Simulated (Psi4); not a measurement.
# C4H6F8O3Ru (SMILES [OH2]->[Ru]12(<-[OH2])(<-[OH2])(<-[C](F)(F)=[C]->1(F)F)<-[C](F)(F)=[C]->2(F)F): N12-SX/STO-3G

What is the energy change on altering one bond length of C4H6F8O3Ru at N12-SX/STO-3G? 

The calculation is run with Psi4 1.11.

### 1 The molecule

C4H6F8O3Ru: 22 atoms, total charge 0, spin state singlet. As SMILES, `[OH2]->[Ru]12(<-[OH2])(<-[OH2])(<-[C](F)(F)=[C]->1(F)F)<-[C](F)(F)=[C]->2(F)F`. Geometry: a GFN2-xTB relaxation, a rough one for these elements and not checked as a minimum. This is one conformer, not always the lowest.

Some bond lengths: Ru1–O2 2.260 Å, Ru1–O5 2.215 Å, Ru1–O8 2.401 Å, Ru1–C11 2.003 Å, C11–F12 1.362 Å, C11–F13 1.342 Å, Ru1–C14 1.989 Å, C11–C14 1.436 Å, C14–F15 1.372 Å, C14–F16 1.368 Å, Ru1–C17 2.003 Å, C17–F18 1.342 Å, C17–F19 1.362 Å, Ru1–C20 1.989 Å, C17–C20 1.436 Å, C20–F21 1.368 Å. Some angles: O2–Ru1–O5 178.0°, O2–Ru1–O8 89.0°, O2–Ru1–C11 90.3°, O2–Ru1–C14 90.3°, O2–Ru1–C17 90.3°, O2–Ru1–C20 90.3°, O5–Ru1–O8 89.0°, O5–Ru1–C11 91.1°, O5–Ru1–C14 89.7°, O5–Ru1–C17 91.1°.

### 2 The charge distribution at N12-SX/STO-3G

input.json reads:

```json
{
 "schema_name": "qcschema_input",
 "schema_version": 1,
 "molecule": {
  "schema_name": "qcschema_molecule",
  "schema_version": 2,
  "symbols": ["Ru", "O", "H", "H", "O", "H", "H", "O", "H", "H", "C", "F", "F", "C", "F", "F", "C", "F", "F", "C", "F", "F"],
  "geometry": [-0.01496663, 0.15183949, -0.06090587, 0.37584763, -3.68836745, -1.88696712, -0.98836456, -4.8044397, -1.3882873, 1.93691259, -4.50695901, -1.38949672, -0.40128334, 3.97734437, 1.59479657, -1.98128336, 4.79158956, 1.16448703, 0.97267983, 5.0963079, 1.14250952, -0.16529434, 2.01497717, -4.19504082, -1.55350605, 1.20783735, -5.05433708, 1.3668578, 1.49611507, -5.03194383, 2.87487815, -0.63502357, 2.25289369, 3.37287767, -3.13926973, 2.57686834, 3.05825717, 0.57045163, 4.4766667, 3.72262818, 0.54176558, -0.04040234, 5.15800746, -0.87885493, -1.66732426, 4.76184527, 2.90464133, 0.1083191, -2.72717715, -1.18650234, 2.21390864, -3.17175412, -0.04225428, 4.43361874, -2.7337723, -3.73997587, 2.53461406, -3.75707789, -0.19284655, -0.09172731, -5.23754603, 1.92315538, 0.0435015, -4.86876598, -1.86151251, -1.73577014],
  "molecular_charge": 0,
  "molecular_multiplicity": 1,
  "fix_com": true,
  "fix_orientation": true
 },
 "driver": "energy",
 "model": {
  "method": "n12-sx",
  "basis": "STO-3G"
 },
 "keywords": {
  "reference": "rks",
  "scf_type": "pk",
  "scf_properties": ["DIPOLE", "LOWDIN_CHARGES", "QUADRUPOLE", "WIBERG_LOWDIN_INDICES", "MAYER_INDICES"]
 }
}
```

The run is started by

```bash
psi4 --qcschema input.json -n 1 --memory 3300MB
```

stdout:

```text
Psi4 1.11 release

   => Loading Basis Set <=

    Name: STO-3G
    Role: ORBITAL
    Keyword: BASIS

         ---------------------------------------------------------
                                   SCF
                              RKS Reference
                        1 Threads,   3147 MiB Core
         ---------------------------------------------------------

  ==> Geometry <==

    Molecular point group: c1
    Full point group: C1

    Geometry (in Bohr), charge = 0, multiplicity = 1:

       Center              X                  Y                   Z               Mass
    ------------   -----------------  -----------------  -----------------  -----------------
         RU          -0.014966630000     0.151839490000    -0.060905870000   101.904344100000
         O            0.375847630000    -3.688367450000    -1.886967120000    15.994914619570
         H           -0.988364560000    -4.804439700000    -1.388287300000     1.007825032230
[... 18 lines of this table left out ...]
         F           -4.868765980000    -1.861512510000    -1.735770140000    18.998403162730

  Running in c1 symmetry.

  Rotational constants: A =      0.01952  B =      0.01327  C =      0.01219 [cm^-1]
  Rotational constants: A =    585.34167  B =    397.88670  C =    365.46679 [MHz]
  Nuclear repulsion = 2402.393717507452038

  Charge       = 0
  Multiplicity = 1
  Electrons    = 170
  Nalpha       = 85
  Nbeta        = 85

  ==> Algorithm <==

  SCF Algorithm Type is PK.
  DIIS enabled.
  MOM disabled.
  Fractional occupation disabled.
  Guess Type is SAD.
  Energy threshold   = 1.00e-06
  Density threshold  = 1.00e-06
  Integral threshold = 1.00e-12

  ==> Primary Basis <==

  Basis Set: STO-3G
    Blend: STO-3G
    Number of shells: 62
    Number of basis functions: 108
    Number of Cartesian functions: 110
    Spherical Harmonics?: true
    Max angular momentum: 2

  ==> DFT Potential <==

   => LibXC <=

    Version 7.1.2

   => Composite Functional: N12-SX <=

   N12-SX Hybrid nonseparable GGA Exchange-Correlation Functional

    Deriv               =              1
    GGA                 =           TRUE
    Meta                =          FALSE

    Exchange Hybrid     =           TRUE
    MP2 Hybrid          =          FALSE

   => Exchange Functionals <=

    1.0000   XC_HYB_GGA_X_N12_SX [omega = 0.1100]

   => Exact (HF) Exchange <=

    -0.2500            HF,LR [omega = 0.1100]
    0.2500               HF

   => Correlation Functionals <=

    1.0000   XC_GGA_C_N12_SX

   => LibXC Density Thresholds  <==

    XC_GGA_C_N12_SX:  1.00E-14
    XC_HYB_GGA_X_N12_SX:  1.00E-14

   => Molecular Quadrature <=

    Radial Scheme          =       TREUTLER
    Pruning Scheme         =           NONE
    Nuclear Scheme         =       TREUTLER

    Blocking Scheme        =         OCTREE
    BS radius alpha        =              1
    Pruning alpha          =              1
    Radial Points          =             75
    Spherical Points       =            302
    Total Points           =         458715
    Total Blocks           =           3383
    Max Points             =            256
    Max Functions          =             95
    Weights Tolerance      =       1.00E-15

  ==> Integral Setup <==

  Using in-core PK algorithm.
   Calculation information:
      Number of atoms:                  22
      Number of AO shells:              62
      Number of primitives:            186
      Number of atomic orbitals:       110
      Number of basis functions:       108

      Integral cutoff                 1.00e-12
      Number of threads:                 1

  Performing in-core PK
  Using 51976323 doubles for integral storage.
  We computed 1116626 shell quartets total.
  Whereas there are 1908081 unique shell quartets.

  Computing range-separated integrals for PK
  We computed 1116626 wK shell quartets total.
  Whereas there are 1908081 wK unique shell quartets.

  ==> DiskJK: Disk-Based J/K Matrices <==

    J tasked:                  Yes
    K tasked:                  Yes
    wK tasked:                 Yes
    Omega:               1.100E-01
    Memory [MiB]:             1480
    Schwarz Cutoff:          1E-12

  Cached 100.0% of DFT collocation blocks in 0.859 [GiB].

  Minimum eigenvalue in the overlap matrix is 1.4962262508E-01.
  Reciprocal condition number of the overlap matrix is 5.8547461145E-02.
    Using symmetric orthogonalization.

  ==> Pre-Iterations <==

  SCF Guess: Superposition of Atomic Densities via on-the-fly atomic UHF (no occupation information).

   -------------------------
    Irrep   Nso     Nmo
   -------------------------
     A        108     108
   -------------------------
    Total     108     108
   -------------------------

  ==> Iterations <==

                        Total Energy        Delta E     RMS |[F,P]|

   @RKS iter SAD: -5552.99755692172130   -5.55300e+03   0.00000e+00
   @RKS iter   1: -5553.96194625879616   -9.64389e-01   1.52634e-02 ADIIS/DIIS
   @RKS iter   2: -5544.45339505760876    9.50855e+00   3.67725e-02 ADIIS/DIIS
   @RKS iter   3: -5553.29368056614931   -8.84029e+00   2.09316e-02 ADIIS/DIIS
   @RKS iter   4: -5556.65808524477507   -3.36440e+00   6.89618e-03 ADIIS/DIIS
   @RKS iter   5: -5556.86054271514877   -2.02457e-01   4.33516e-03 ADIIS/DIIS
   @RKS iter   6: -5556.94804028623184   -8.74976e-02   2.63762e-03 ADIIS/DIIS
   @RKS iter   7: -5556.98550248155152   -3.74622e-02   1.29838e-03 ADIIS/DIIS
   @RKS iter   8: -5556.99561678739065   -1.01143e-02   5.91587e-04 ADIIS/DIIS
   @RKS iter   9: -5556.99810446527226   -2.48768e-03   1.11099e-04 ADIIS/DIIS
   @RKS iter  10: -5556.99819400928936   -8.95440e-05   3.02517e-05 DIIS
   @RKS iter  11: -5556.99820064272899   -6.63344e-06   7.94182e-06 DIIS
   @RKS iter  12: -5556.99820117602667   -5.33298e-07   1.35355e-06 DIIS
   @RKS iter  13: -5556.99820120575532   -2.97287e-08   4.66935e-07 DIIS
  Energy and wave function converged.

  ==> Post-Iterations <==

   Electrons on quadrature grid:
      Ntotal   =  169.9998710211 ; deviation = -1.290e-04

    Orbital Energies [Eh]
    ---------------------

    Doubly Occupied:

       1A   -779.149476     2A   -108.396385     3A   -102.277180
       4A   -102.276522     5A   -102.273243     6A    -24.403306
       7A    -24.403261     8A    -24.400759     9A    -24.400550
[... 24 lines of this table left out ...]
      82A     -0.047742    83A     -0.027909    84A     -0.024061
      85A     -0.008035

    Virtual:

      86A      0.136950    87A      0.149813    88A      0.205567
      89A      0.259869    90A      0.273608    91A      0.284675
      92A      0.307150    93A      0.333837    94A      0.375269
[... 4 lines of this table left out ...]
     107A      0.613682   108A      0.618474

    Final Occupation by Irrep:
              A
    DOCC [    85 ]
    NA   [    85 ]
    NB   [    85 ]

  @RKS Final Energy: -5556.99820120575532

   => Energetics <=

    Nuclear Repulsion Energy =           2402.3937175074520383
    One-Electron Energy =              -12511.3801046979788225
    Two-Electron Energy =                4749.2823583372746725
    DFT Exchange-Correlation Energy =    -197.2941723525029829
    Empirical Dispersion Energy =           0.0000000000000000
    VV10 Nonlocal Energy =                  0.0000000000000000
    Total Energy =                      -5556.9982012057553220

Computation Completed

Properties will be evaluated at   0.000000,   0.000000,   0.000000 [a0]

Properties computed using the SCF density matrix

 Multipole Moments:

 ------------------------------------------------------------------------------------
     Multipole            Electronic (a.u.)      Nuclear  (a.u.)        Total (a.u.)
 ------------------------------------------------------------------------------------

 L = 1.  Multiply by 2.5417464519 to convert [e a0] to [Debye]
 Dipole X            :         -1.3375311            1.3007741           -0.0367570
 Dipole Y            :         19.3605730          -18.8151906            0.5453823
 Dipole Z            :        -76.2672430           73.8078648           -2.4593782
 Magnitude           :                                                    2.5193916

 L = 2.  Multiply by 1.3450342976 to convert [e a0^2] to [Debye ang]
 Quadrupole XX       :      -1604.2520930         1526.7024245          -77.5496685
 Quadrupole XY       :        -80.5347444           78.1682732           -2.3664713
 Quadrupole XZ       :        -11.2081205           10.8209049           -0.3872156
[... 5 lines of this table left out ...]
 Traceless ZZ        :        200.7748255         -200.3098105            0.4650150

 ------------------------------------------------------------------------------------
  Lowdin Charges: (a.u.)
   Center  Symbol    Alpha    Beta     Spin     Total
       1    RU    22.04608 22.04608  0.00000 -0.09216
       2     O     4.06165  4.06165  0.00000 -0.12331
       3     H     0.39675  0.39675  0.00000  0.20650
[... 18 lines of this table left out ...]
      22     F     4.55496  4.55496  0.00000 -0.10991

  Total alpha = 85.00000, Total beta = 85.00000, Total charge = -0.00000

  Mayer Bond Indices:

  Irrep: 1 Size: 22 x 22

                 1                   2                   3                   4                   5

    1     0.00000000000000     0.43116311963653     0.00513814935005     0.00515382083053     0.43502778847859
    2     0.43116311963653     0.00000000000000     0.89256485733569     0.89266068300946     0.00091684402802
    3     0.00513814935005     0.89256485733569     0.00000000000000     0.01072682469906     0.00007394375371
[... 18 lines of this table left out ...]
   22     0.08805705353385     0.00527840188266     0.00465966176115     0.00052316467936     0.00015126777774

                 6                   7                   8                   9                  10

    1     0.00717800073959     0.00718442001144     0.36382077403878     0.00380348700259     0.00380810272944
    2     0.00008457623754     0.00008487992244     0.00622154092471    -0.00008119097252    -0.00007919735749
    3     0.00001671252281     0.00000024476263     0.00023314632354    -0.00000502551439    -0.00000924900566
[... 18 lines of this table left out ...]
   22     0.00018780687490    -0.00000441120554     0.00201337025621     0.00057407510566     0.00000912348262

                11                  12                  13                  14                  15

    1     0.76696869341033     0.10870005404500     0.10298967121491     0.75772007375309     0.08820284368917
    2    -0.00051950880705     0.00861246144418     0.00022819663317    -0.00125490599374     0.00539916222773
    3    -0.00032322693729     0.00069292435375     0.00002384640861     0.00061786275241     0.00053403228025
[... 18 lines of this table left out ...]
   22     0.00067948679948     0.00068194217856     0.00018792605233     0.00251953659562     0.00254294774164

                16                  17                  18                  19                  20

    1     0.08546668879488     0.76735641872264     0.10301864439762     0.10860367852565     0.75789308942729
    2     0.00004766402146    -0.00051306031525     0.00023104047402     0.00873809469736    -0.00122402969528
    3    -0.00000719583667    -0.00019993465955     0.00023319995664     0.01168500310391    -0.00004334964155
[... 18 lines of this table left out ...]
   22     0.00035195125293     0.04069993252162     0.00892137430073     0.00440093457333     0.92728014054653

                21                  22

    1     0.08545025543683     0.08805705353385
    2     0.00004550843890     0.00527840188266
    3     0.00008635012731     0.00465966176115
[... 18 lines of this table left out ...]
   22     0.07920809343283     0.00000000000000

  Atomic Valences:

 #  #
 Irrep: 1
      1:    5.082704827768804
      2:    2.248605137772552
      3:    0.926698777896392
      4:    0.926755489107829
      5:    2.251974061993394
      6:    0.927013425883223
      7:    0.927114352842458
      8:    2.216816617850302
      9:    0.930343591976080
     10:    0.930368899065605
     11:    3.765919398329896
     12:    1.201844311149972
     13:    1.220957341980325
     14:    3.729680112277416
     15:    1.168895353495307
     16:    1.177900186936466
     17:    3.765739446014992
     18:    1.220606208840839
     19:    1.202121739437553
     20:    3.729632275453823
     21:    1.177875717947525
     22:    1.168923780144182

  Wiberg Bond Indices using Orthogonal Lowdin Orbitals:

  Irrep: 1 Size: 22 x 22

                 1                   2                   3                   4                   5

    1     0.00000000000000     0.49793596624564     0.00314943671184     0.00314211379579     0.51305138907997
    2     0.49793596624564     0.00000000000000     0.93643438433492     0.93654804519294     0.00100912584709
    3     0.00314943671184     0.93643438433492     0.00000000000000     0.00064846025688     0.00029674521727
[... 18 lines of this table left out ...]
   22     0.09551257051336     0.00766569030228     0.00395178039348     0.00034357118329     0.00033686577442

                 6                   7                   8                   9                  10

    1     0.00417681069614     0.00422504764457     0.41597487273715     0.00254573873156     0.00254010172713
    2     0.00032565993966     0.00032566378293     0.00916790712110     0.00010028817405     0.00010066600900
    3     0.00000455883852     0.00000348999611     0.00020390576325     0.00001676076771     0.00000572942851
[... 18 lines of this table left out ...]
   22     0.00012791952513     0.00001138478410     0.00262782344168     0.00046063284948     0.00001753115849

                11                  12                  13                  14                  15

    1     0.87628317327936     0.11642308754067     0.11178925076417     0.86701657967289     0.09565525668962
    2     0.00333906580502     0.01195878275357     0.00051905313760     0.00203581798482     0.00783109903304
    3     0.00002240047091     0.00045051108294     0.00002487409086     0.00053504760205     0.00035062847212
[... 18 lines of this table left out ...]
   22     0.00083168601705     0.00071368031932     0.00021830949166     0.00335364704101     0.00265153071299

                16                  17                  18                  19                  20

    1     0.09294327458572     0.87663995472668     0.11180697346729     0.11633217674615     0.86713937076617
    2     0.00018156662151     0.00333714839377     0.00052293265342     0.01211313613564     0.00205743632473
    3     0.00000643821866     0.00021410378241     0.00015976468628     0.01026606972255     0.00054220777131
[... 18 lines of this table left out ...]
   22     0.00035972897655     0.03913866948008     0.00865853657414     0.00538992621929     0.93545343499394

                21                  22

    1     0.09289717785867     0.09551257051336
    2     0.00017831627210     0.00766569030228
    3     0.00007245350740     0.00395178039348
[... 18 lines of this table left out ...]
   22     0.08171622033681     0.00000000000000

  Atomic Valences:

 #  #
 Irrep: 1
      1:    5.767180323980564
      2:    2.433687752064837
      3:    0.957359751115987
      4:    0.957412264875148
      5:    2.449153429024090
      6:    0.957604242008138
      7:    0.957648103662145
      8:    2.373361300672761
      9:    0.960410240535322
     10:    0.960430102967429
     11:    3.863719641212692
     12:    1.224599936665396
     13:    1.243829822614121
     14:    3.828726867647096
     15:    1.189529719123431
     16:    1.199246611735524
     17:    3.863591627944435
     18:    1.243466205294388
     19:    1.224910432024045
     20:    3.828682807486746
     21:    1.199232426075759
     22:    1.189541140088574

	total time  =         29 seconds =       0.48 minutes

    Psi4 run time: 0:00:29.82
```

The result, in JSON:

```text
{
 "driver": "energy",
 "model": {
  "method": "n12-sx",
  "basis": "STO-3G"
 },
 "success": true,
 "return_result": -5556.998201205755,
 "properties": {
  "calcinfo_nbasis": 108,
  "calcinfo_nmo": 108,
  "calcinfo_nalpha": 85,
  "calcinfo_nbeta": 85,
  "calcinfo_natom": 22,
  "nuclear_repulsion_energy": 2402.393717507452,
  "return_energy": -5556.998201205755,
  "scf_one_electron_energy": -12511.380104697979,
  "scf_two_electron_energy": 4749.282358337275,
  "scf_xc_energy": -197.29417235250298,
  "scf_dipole_moment": [-0.03675696700929976, 0.5453823079894597, -2.4593781517802995],
  "scf_total_energy": -5556.998201205755,
  "scf_iterations": 13
 }
}
```

Run time: 31 s. Hardware: 1 thread of Intel Xeon Platinum 8488C (Sapphire Rapids), shared host; peak memory 1.5 GiB.

Atomic charges (e):

| atom | Löwdin |
| --- | --- |
| Ru1 | -0.092 |
| O2 | -0.123 |
| H3 | +0.206 |
| H4 | +0.206 |
| O5 | -0.106 |
| H6 | +0.206 |
| H7 | +0.206 |
| O8 | -0.137 |
| H9 | +0.199 |
| H10 | +0.199 |
| C11 | +0.024 |
| F12 | -0.097 |
| F13 | -0.076 |
| C14 | -0.017 |
| F15 | -0.110 |
| F16 | -0.105 |
| C17 | +0.024 |
| F18 | -0.076 |
| F19 | -0.097 |
| C20 | -0.017 |
| F21 | -0.105 |
| F22 | -0.110 |

(Continued in part 2 of 2.)
